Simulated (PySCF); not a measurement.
**AlSiNH6SO (SMILES [NH2][Al]([SH])[O][SiH3]): levels of theory compared**

We compute a comparison of 5 runs (HF/STO-3G, HF/3-21G, HF/def2-SVP, B3LYP/6-31G*, B3LYP/def2-SVP) of AlSiNH6SO. The job is set up through a Python script.

The calculation is run with PySCF 2.14.0.

### Step 1. The structure to begin with

The species is AlSiNH6SO (11 atoms), meant as a singlet with charge 0. SMILES: `[NH2][Al]([SH])[O][SiH3]`. The shape is that of a PBE0-D4/def2-TZVP optimisation. This is one conformer, not always the lowest.

Bond lengths: N1–Al2 1.754 Å, Al2–S3 2.179 Å, Al2–O4 1.682 Å, O4–Si5 1.623 Å, N1–H6 1.006 Å, N1–H7 1.006 Å, S3–H8 1.344 Å, Si5–H9 1.486 Å, Si5–H10 1.490 Å, Si5–H11 1.487 Å. Some angles: N1–Al2–S3 120.0°, N1–Al2–O4 119.8°, S3–Al2–O4 120.2°, Al2–O4–Si5 159.2°, Al2–N1–H6 125.0°, Al2–N1–H7 124.3°, Al2–S3–H8 92.2°, O4–Si5–H9 110.1°, O4–Si5–H10 110.6°, O4–Si5–H11 110.1°.

### Step 2. Energy and forces at HF/STO-3G (run 1)

Input file job.py:

```python
from pyscf import gto, scf

mol = gto.M(
    atom='''
N     -1.162600     2.278100     0.048000
Al    -0.049200     0.994500    -0.388600
S      1.467400     1.340600    -1.914700
O     -0.156000    -0.501500     0.373800
Si     0.186500    -2.044900     0.740800
H     -1.169000     3.199300    -0.356500
H     -1.885700     2.189300     0.742200
H      1.948400     0.091000    -1.794600
H      0.551000    -2.158700     2.177400
H      1.328800    -2.537600    -0.079800
H     -0.994400    -2.907100     0.472600
''',
    basis='sto-3g',
    charge=0,
    spin=0,
    verbose=3,
    max_memory=1860,
)

mf = scf.RHF(mol)
mf.conv_tol = 1e-10
mf.kernel()
if not mf.converged:
    mf = mf.newton().run(mf.mo_coeff, mf.mo_occ)

etot = mf.e_tot
print(f'total energy: {etot:.8f} hartree')
grad = mf.nuc_grad_method().kernel()
dip = mf.dip_moment()
pop, q = mf.mulliken_pop()
```

On the command line:

```bash
OMP_NUM_THREADS=1 python job.py
```

Log:

```text
converged SCF energy = -1049.00212273645
total energy: -1049.00212274 hartree
--------------- RHF gradients ---------------
         x                y                z
0 N    -0.0257529635     0.0322997688     0.0089339188
1 Al    -0.0071781556     0.0202597333    -0.0024657016
2 S     0.0216977481     0.0186103510    -0.0279025257
3 O     0.0022025477    -0.0403332742     0.0158775325
4 Si    -0.0081098694     0.0178852924    -0.0002708735
5 H     0.0011549324    -0.0088256838     0.0028748633
6 H     0.0075718020    -0.0013462419    -0.0062517784
7 H     0.0016467323    -0.0113429618     0.0035499587
8 H     0.0075314771    -0.0013832032     0.0301913065
9 H     0.0244643000    -0.0085547709    -0.0185270948
10 H    -0.0252285511    -0.0172690098    -0.0060096057
----------------------------------------------
Dipole moment(X, Y, Z, Debye): -0.82913, -0.21226,  0.84306
 ** Mulliken pop  **
pop of  0 N 1s            1.99506
pop of  0 N 2s            1.52039
pop of  0 N 2px           1.45912
pop of  0 N 2py           1.21786
pop of  0 N 2pz           1.47371
pop of  1 Al 1s           1.99942
pop of  1 Al 2s           1.98084
pop of  1 Al 3s           0.84263
pop of  1 Al 2px          1.93827
pop of  1 Al 2py          1.94067
pop of  1 Al 2pz          1.93720
pop of  1 Al 3px          0.44534
pop of  1 Al 3py          0.43077
pop of  1 Al 3pz          0.41844
pop of  2 S 1s            1.99991
pop of  2 S 2s            1.99674
pop of  2 S 3s            1.88209
pop of  2 S 2px           1.98956
pop of  2 S 2py           1.98215
pop of  2 S 2pz           1.99265
pop of  2 S 3px           1.51784
pop of  2 S 3py           1.16416
pop of  2 S 3pz           1.67798
pop of  3 O 1s            1.99735
pop of  3 O 2s            1.77618
pop of  3 O 2px           1.83935
pop of  3 O 2py           1.30158
pop of  3 O 2pz           1.77795
pop of  4 Si 1s           1.99961
pop of  4 Si 2s           1.98724
pop of  4 Si 3s           1.13580
pop of  4 Si 2px          1.96535
pop of  4 Si 2py          1.96435
pop of  4 Si 2pz          1.96549
pop of  4 Si 3px          0.76873
pop of  4 Si 3py          0.59961
pop of  4 Si 3pz          0.77241
pop of  5 H 1s            0.86430
pop of  6 H 1s            0.86517
pop of  7 H 1s            1.06711
pop of  8 H 1s            1.18063
pop of  9 H 1s            1.18818
pop of  10 H 1s           1.18080
 ** Mulliken atomic charges  **
charge of    0N =     -0.66615
charge of    1Al =      1.06641
charge of    2S =     -0.20308
charge of    3O =     -0.69241
charge of    4Si =      0.84142
charge of    5H =      0.13570
charge of    6H =      0.13483
charge of    7H =     -0.06711
charge of    8H =     -0.18063
charge of    9H =     -0.18818
charge of   10H =     -0.18080
```

Wall time 10 s (1 thread of Intel Xeon at 2.50GHz (Skylake/Cascade Lake), shared host); peak memory 0.12 GiB.

### Step 3. Energy and forces at HF/3-21G (run 2)

Input file mol.xyz:

```xyz
11
AlH6NOSSi
N     -1.162600     2.278100     0.048000
Al    -0.049200     0.994500    -0.388600
S      1.467400     1.340600    -1.914700
O     -0.156000    -0.501500     0.373800
Si     0.186500    -2.044900     0.740800
H     -1.169000     3.199300    -0.356500
H     -1.885700     2.189300     0.742200
H      1.948400     0.091000    -1.794600
H      0.551000    -2.158700     2.177400
H      1.328800    -2.537600    -0.079800
H     -0.994400    -2.907100     0.472600
```

Input file input.py:

```python
# [NH2][Al]([SH])[O][SiH3]
import pyscf.grad
from pyscf import gto

mol = gto.Mole()
mol.atom = 'mol.xyz'
mol.spin = 0
mol.basis = '3-21g'
mol.max_memory = 1860
mol.verbose = 3
mol.build()

mf = mol.RHF()
mf.conv_tol = 1e-10
mf.kernel()
if not mf.converged:
    mf = mf.newton().run(mf.mo_coeff, mf.mo_occ)

e_final = mf.e_tot
print('E(%s) = %.9f' % ('HF', e_final))
grad = mf.Gradients().kernel()
mf.analyze()
```

On the command line:

```bash
OMP_NUM_THREADS=1 python input.py
```

Log:

```text
converged SCF energy = -1055.82437357016
E(HF) = -1055.824373570
--------------- RHF gradients ---------------
         x                y                z
0 N     0.0039763591    -0.0072172216    -0.0003573393
1 Al     0.0260721675     0.0024981084    -0.0248400992
2 S    -0.0132224259    -0.0025332554     0.0131061899
3 O    -0.0050869751    -0.0259386259     0.0161516351
4 Si     0.0023583961     0.0211242727    -0.0114177139
5 H     0.0003713907     0.0024796850    -0.0014384528
6 H    -0.0026183680     0.0003235309     0.0022173242
7 H    -0.0088292686     0.0041067252     0.0061603895
8 H    -0.0010770842     0.0022874529     0.0006472381
9 H    -0.0002829432     0.0008945132    -0.0001829502
10 H    -0.0016612483     0.0019748146    -0.0000462213
----------------------------------------------
**** MO energy ****
MO #1   energy= -91.2979619754375  occ= 2
MO #2   energy= -68.3340075359485  occ= 2
MO #3   energy= -58.099476988978   occ= 2
MO #4   energy= -20.4364514235948  occ= 2
MO #5   energy= -15.4464804164504  occ= 2
MO #6   energy= -8.89919432106856  occ= 2
MO #7   energy= -6.57393779888463  occ= 2
MO #8   energy= -6.57217167213087  occ= 2
MO #9   energy= -6.56935909933694  occ= 2
MO #10  energy= -6.13824583470218  occ= 2
MO #11  energy= -4.90167900597875  occ= 2
MO #12  energy= -4.23449086320803  occ= 2
MO #13  energy= -4.23433851775681  occ= 2
MO #14  energy= -4.23409271958362  occ= 2
MO #15  energy= -3.2071190310896   occ= 2
MO #16  energy= -3.20684509505334  occ= 2
MO #17  energy= -3.20529530939616  occ= 2
MO #18  energy= -1.29930278086044  occ= 2
MO #19  energy= -1.10514415282616  occ= 2
MO #20  energy= -0.970719466885504 occ= 2
MO #21  energy= -0.755129984738404 occ= 2
MO #22  energy= -0.638912275895654 occ= 2
MO #23  energy= -0.620553955536729 occ= 2
MO #24  energy= -0.576171820349256 occ= 2
MO #25  energy= -0.555146048499231 occ= 2
MO #26  energy= -0.551843981522315 occ= 2
MO #27  energy= -0.527865031061028 occ= 2
MO #28  energy= -0.459852121651742 occ= 2
MO #29  energy= -0.452190853107607 occ= 2
MO #30  energy= -0.423094516643054 occ= 2
MO #31  energy= -0.406731105399504 occ= 2
MO #32  energy= -0.379041241734198 occ= 2
MO #33  energy= 0.11436350826821   occ= 0
MO #34  energy= 0.12893585456509   occ= 0
MO #35  energy= 0.174490559903482  occ= 0
MO #36  energy= 0.182404146768692  occ= 0
MO #37  energy= 0.207522525343619  occ= 0
MO #38  energy= 0.230597076804148  occ= 0
MO #39  energy= 0.23286664250803   occ= 0
MO #40  energy= 0.253530153271891  occ= 0
MO #41  energy= 0.307378164215725  occ= 0
MO #42  energy= 0.331760131053426  occ= 0
MO #43  energy= 0.357488560605189  occ= 0
MO #44  energy= 0.371197396724061  occ= 0
MO #45  energy= 0.391025890912368  occ= 0
MO #46  energy= 0.469517358849722  occ= 0
MO #47  energy= 0.481730032776827  occ= 0
MO #48  energy= 0.499734436178605  occ= 0
MO #49  energy= 0.525618431290744  occ= 0
MO #50  energy= 0.573135020428142  occ= 0
MO #51  energy= 0.705364545843842  occ= 0
MO #52  energy= 0.755525936113873  occ= 0
MO #53  energy= 0.760906671595271  occ= 0
MO #54  energy= 0.812058962976805  occ= 0
MO #55  energy= 0.897970511882451  occ= 0
MO #56  energy= 1.21420200588082   occ= 0
MO #57  energy= 1.30257231722508   occ= 0
MO #58  energy= 1.32481550601332   occ= 0
MO #59  energy= 1.34579601535569   occ= 0
MO #60  energy= 1.35152460555467   occ= 0
MO #61  energy= 1.35765640110855   occ= 0
MO #62  energy= 1.43976374400884   occ= 0
MO #63  energy= 1.62976414774812   occ= 0
MO #64  energy= 1.64809256128948   occ= 0
MO #65  energy= 1.87727535667852   occ= 0
MO #66  energy= 1.95453547719493   occ= 0
MO #67  energy= 2.26050977297751   occ= 0
MO #68  energy= 2.57945028051845   occ= 0
MO #69  energy= 3.14117412401404   occ= 0
 ** Mulliken atomic charges  **
charge of    0N =     -0.71453
charge of    1Al =      1.00486
charge of    2S =     -0.37063
charge of    3O =     -0.82203
charge of    4Si =      0.82339
charge of    5H =      0.21201
charge of    6H =      0.21317
charge of    7H =      0.08080
charge of    8H =     -0.13878
charge of    9H =     -0.14929
charge of   10H =     -0.13897
Dipole moment(X, Y, Z, Debye): -1.46083, -0.44547,  1.51455
```

It took 13 s on 1 thread of Intel Xeon at 2.50GHz (Skylake/Cascade Lake), shared host; peak memory 0.14 GiB.

Run 3 isn't shown in full; the table further down has it.

### Step 4. Energy and gradient at B3LYP/6-31G(d) (Cartesian functions) (run 4)

Input file input.py:

```python
# [NH2][Al]([SH])[O][SiH3]
from pyscf import gto, dft

system = gto.M(
    atom=[
    ('N', (-1.162600, 2.278100, 0.048000)),
    ('Al', (-0.049200, 0.994500, -0.388600)),
    ('S', (1.467400, 1.340600, -1.914700)),
    ('O', (-0.156000, -0.501500, 0.373800)),
    ('Si', (0.186500, -2.044900, 0.740800)),
    ('H', (-1.169000, 3.199300, -0.356500)),
    ('H', (-1.885700, 2.189300, 0.742200)),
    ('H', (1.948400, 0.091000, -1.794600)),
    ('H', (0.551000, -2.158700, 2.177400)),
    ('H', (1.328800, -2.537600, -0.079800)),
    ('H', (-0.994400, -2.907100, 0.472600)),
],
    max_memory=1860,
    cart=True,
    basis='6-31g*',
    verbose=4,
    charge=0,
)

mf = dft.RKS(system)
mf.xc = 'b3lyp'
mf.grids.level = 5
mf.conv_tol = 1e-10
mf.kernel()
if not mf.converged:
    mf = mf.newton().run(mf.mo_coeff, mf.mo_occ)

etot = mf.e_tot
print(f'total energy: {etot:.8f} hartree')
grad = mf.nuc_grad_method().kernel()
dip = mf.dip_moment()
pop, q = mf.mulliken_pop()
```

On the command line:

```bash
OMP_NUM_THREADS=1 python input.py
```

Log:

```text
PySCF version 2.14.0

[... 82 lines left out ...]
converged SCF energy = -1063.87234444133
total energy: -1063.87234444 hartree
[... 12 lines left out ...]
Dipole moment(X, Y, Z, Debye): -1.13986,  0.25689,  0.91550
[... 72 lines left out ...]
pop of  4 Si 4s           0.19224
pop of  4 Si 2px          1.98823
pop of  4 Si 2py          1.98718
pop of  4 Si 2pz          1.98825
pop of  4 Si 3px          0.64778
pop of  4 Si 3py          0.49338
pop of  4 Si 3pz          0.64738
pop of  4 Si 4px          0.12589
pop of  4 Si 4py          0.00650
pop of  4 Si 4pz          0.12512
pop of  4 Si 3dxx         0.01369
pop of  4 Si 3dxy         0.07500
pop of  4 Si 3dxz         0.03185
pop of  4 Si 3dyy         0.02492
pop of  4 Si 3dyz         0.04195
pop of  4 Si 3dzz         0.03058
pop of  5  H 1s           0.50376
pop of  5  H 2s           0.16450
pop of  6  H 1s           0.50296
pop of  6  H 2s           0.16356
pop of  7  H 1s           0.49920
pop of  7  H 2s           0.38816
pop of  8  H 1s           0.51623
pop of  8  H 2s           0.57907
pop of  9  H 1s           0.51622
pop of  9  H 2s           0.59093
pop of  10  H 1s          0.51624
pop of  10  H 2s          0.57920
 ** Mulliken atomic charges  **
charge of    0N =     -0.88256
charge of    1Al =      0.79968
charge of    2S =     -0.32614
charge of    3O =     -0.65281
charge of    4Si =      0.58189
charge of    5H =      0.33173
charge of    6H =      0.33347
charge of    7H =      0.11263
charge of    8H =     -0.09530
charge of    9H =     -0.10716
charge of   10H =     -0.09544
```

Run time: 2.4 min. Hardware: 1 thread of Intel Xeon at 2.50GHz (Skylake/Cascade Lake), shared host; peak memory 0.98 GiB.

### Step 5. Energy and gradient at B3LYP/def2-SVP (run 5)

Input file input.xyz:

```xyz
11
AlH6NOSSi
N     -1.162600     2.278100     0.048000
Al    -0.049200     0.994500    -0.388600
S      1.467400     1.340600    -1.914700
O     -0.156000    -0.501500     0.373800
Si     0.186500    -2.044900     0.740800
H     -1.169000     3.199300    -0.356500
H     -1.885700     2.189300     0.742200
H      1.948400     0.091000    -1.794600
H      0.551000    -2.158700     2.177400
H      1.328800    -2.537600    -0.079800
H     -0.994400    -2.907100     0.472600
```

Input file run.py:

```python
# [NH2][Al]([SH])[O][SiH3]
import pyscf.grad
from pyscf import gto, dft

mol = gto.M(
    atom='input.xyz',
    basis='def2-svp',
    max_memory=1860,
    verbose=3,
)

mf = dft.RKS(mol, xc='b3lyp')
mf.conv_tol = 1e-10
mf.grids.level = 5
mf.kernel()
if not mf.converged:
    mf = mf.newton().run(mf.mo_coeff, mf.mo_occ)

e_final = mf.e_tot
print('E = %.10f Eh' % e_final)
grad = mf.Gradients().kernel()
dip = mf.dip_moment()
pop, q = mf.mulliken_pop()
```

On the command line:

```bash
OMP_NUM_THREADS=1 python run.py
```

Log:

```text
converged SCF energy = -1063.54040351086
[... 9 lines left out ...]
Dipole moment(X, Y, Z, Debye): -0.98180,  0.48319,  0.67269
[... 85 lines left out ...]
pop of  5 H 2px           0.01164
pop of  5 H 2py           0.02055
pop of  5 H 2pz           0.01408
pop of  6 H 1s            0.71262
pop of  6 H 2s            0.12086
pop of  6 H 2px           0.01748
pop of  6 H 2py           0.01109
pop of  6 H 2pz           0.01766
pop of  7 H 1s            0.71386
pop of  7 H 2s            0.17865
pop of  7 H 2px           0.00897
pop of  7 H 2py           0.01647
pop of  7 H 2pz           0.00756
pop of  8 H 1s            0.75289
pop of  8 H 2s            0.36613
pop of  8 H 2px           0.00133
pop of  8 H 2py           0.00055
pop of  8 H 2pz           0.00786
pop of  9 H 1s            0.75387
pop of  9 H 2s            0.37317
pop of  9 H 2px           0.00518
pop of  9 H 2py           0.00152
pop of  9 H 2pz           0.00298
pop of  10 H 1s           0.75290
pop of  10 H 2s           0.36625
pop of  10 H 2px          0.00549
pop of  10 H 2py          0.00316
pop of  10 H 2pz          0.00109
 ** Mulliken atomic charges  **
charge of    0N =     -0.40863
charge of    1Al =      0.74762
charge of    2S =     -0.30114
charge of    3O =     -0.58411
charge of    4Si =      0.62555
charge of    5H =      0.12030
charge of    6H =      0.12030
charge of    7H =      0.07449
charge of    8H =     -0.12876
charge of    9H =     -0.13672
charge of   10H =     -0.12889
```

Wall time 2.5 min (1 thread of Intel Xeon at 2.50GHz (Skylake/Cascade Lake), shared host); peak memory 1.1 GiB.

### Step 6. All runs side by side

```
run                               level  Cartesian functions  integration grid   energy (Eh)  dipole moment (D)  HOMO energy (eV)  LUMO energy (eV)  wall time
  1                           HF/STO-3G                   no                 –  -1049.002123               1.20             -6.61             10.03       10 s
  2                            HF/3-21G                   no                 –  -1055.824374               2.15            -10.31              3.11       13 s
  3                         HF/def2-SVP                   no                 –  -1060.987236               1.29            -10.20              2.77       45 s
  4  B3LYP/6-31G* (Cartesian functions)                  yes                 5  -1063.872344               1.48             -6.90             -0.47    2.4 min
  5                      B3LYP/def2-SVP                   no                 5  -1063.540404               1.28             -6.86             -0.36    2.5 min
```

### Step 7. What came out

| quantity | value |
| --- | --- |
| run 5: total energy | -1063.54040 Eh |
| run 5: dipole moment | 1.28 D |
| run 5: HOMO energy | -6.86 eV |
| run 5: LUMO energy | -0.36 eV |
| run 5: HOMO–LUMO gap | 6.50 eV |
| run 5: largest force on an atom | 0.817 eV/Å |

The dipole moment (its size) runs from 1.20 D (HF/STO-3G) to 2.15 D (HF/3-21G). The HOMO–LUMO gap runs from 6.43 eV (B3LYP/6-31G*) to 16.65 eV (HF/STO-3G). The two ends differ in method and basis. In run 1 the basis is minimal, so the values are rough. All runs together took 6 min, the longest 2.5 min.
